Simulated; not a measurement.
# Al8CN8O: the cost of one run

Program: an electronic-structure code. Level of theory: DFT PBE+D3(BJ), scalar-relativistic, plane waves, PAW. These are calculated values, not measurements.

4 further runs of the same task are left out: 4 set aside as unsound or not needed.

**1. The system as given**

It takes space group P6_3mc (No. 186, hexagonal). The conventional cell has a = 3.109 Å, b = 3.109 Å, c = 4.978 Å, α = 90.00°, β = 90.00°, γ = 120.00°. Al (site symmetry 3m) has 4 N at 1.89 to 1.90 Å as nearest neighbours. Around N (site symmetry 3m) lie 4 Al at 1.89 to 1.90 Å.

As a file:

```xyz
4
Lattice="3.1089 0.0000 0.0000 -1.5545 2.6924 0.0000 0.0000 0.0000 4.9778" Properties=species:S:1:pos:R:3 pbc="T T T"
Al    0.0000    1.7949    0.0077
Al    1.5545    0.8975    2.4966
N     0.0000    1.7949    1.9087
N     1.5545    0.8975    4.3976
```

This cell was relaxed beforehand with the same method: volume 10.42 Å³/atom, gap on the mesh 4.22 eV.

**2. Plan of the scan**

Atoms count from 1 in the order of the input.

CO (O end down) is moved over the surface cell at a fixed height above a rigid substrate; the origin of the map has the adsorbate above N15; the height is held at 3.20 Å.

First coordinate, position of O17 along the first surface vector, from above N15: 4 values from 0.00 to 0.75, periodic. Second coordinate, position of O17 along the second surface vector, from above N15: 4 values from 0.00 to 0.75, periodic.

Nothing else is relaxed. Points are written as (first, second).

The two vectors of the plane (Å): (3.109, 0.000, 0.000); (0.000, 4.978, 0.000).

**3. The run at (0/4, 0/4) of the map's two axes**

A dipole layer in the vacuum cancels the field that periodic copies would set up if the slab's two faces differ.

File input.yaml:

```yaml
crystal:
  lattice:
    - [6.2178778036, 0.0, 0.0]
    - [0.0, 4.977806199, 0.0]
    - [0.0, 0.0, 22.5112415694]
  atoms:
    - { symbol: Al, position: [0.0, 0.9984444692, 0.1776889999] }
    - { symbol: Al, position: [0.5, 0.9984444692, 0.1776889999] }
    - { symbol: "N", position: [0.0, 0.6165555308, 0.1776889999] }
    - { symbol: "N", position: [0.5, 0.6165555308, 0.1776889999] }
    - { symbol: Al, position: [0.25, 0.4984444692, 0.2175567856] }
    - { symbol: Al, position: [0.75, 0.4984444692, 0.2175567856] }
    - { symbol: "N", position: [0.25, 0.1165555308, 0.2175567856] }
    - { symbol: "N", position: [0.75, 0.1165555308, 0.2175567856] }
    - { symbol: Al, position: [0.25, 0.9927115318, 0.3022344925] }
    - { symbol: Al, position: [0.75, 0.9927115318, 0.3022344925] }
    - { symbol: "N", position: [0.25, 0.6144481549, 0.3009744962] }
    - { symbol: "N", position: [0.75, 0.6144481549, 0.3009744962] }
    - { symbol: Al, position: [0.0, 0.4640676857, 0.32735354] }
    - { symbol: Al, position: [0.5, 0.4640676857, 0.32735354] }
    - { symbol: "N", position: [0.0, 0.1109285716, 0.335887363] }
    - { symbol: "N", position: [0.5, 0.1109285716, 0.335887363] }
    - { symbol: O, position: [0.0, 0.1109285716, 0.4780385629] }
    - { symbol: C, position: [0.0, 0.1109285716, 0.5291241504] }
basis:
  ecutwfc: 420
kpoints:
  mp_grid: { grid: [5, 6, 1] }
hamiltonian:
  xc: pbe
  pseudopotentials: { kind: paw, paw: { folder: soft_1 } }
  dispersion: d3bj
scf:
  occupations: { method: gaussian, width: 0.05 }
output:
  forces: true
  eigenvalues: true
efield:
  axis: 3
  dipole_correction: true
  ramp_width: 0.04
```

Started as:

```bash
> dft run input.yaml --threads 1 --pin off --max-ram 3072MiB --backend cpu --events-out ev --progress --plain --runs-dir out
```

What time and memory should one allow on 1 thread of AMD EPYC 9R45 (Zen 5), shared host?

About 30 s, with a peak of 0.91 GiB.
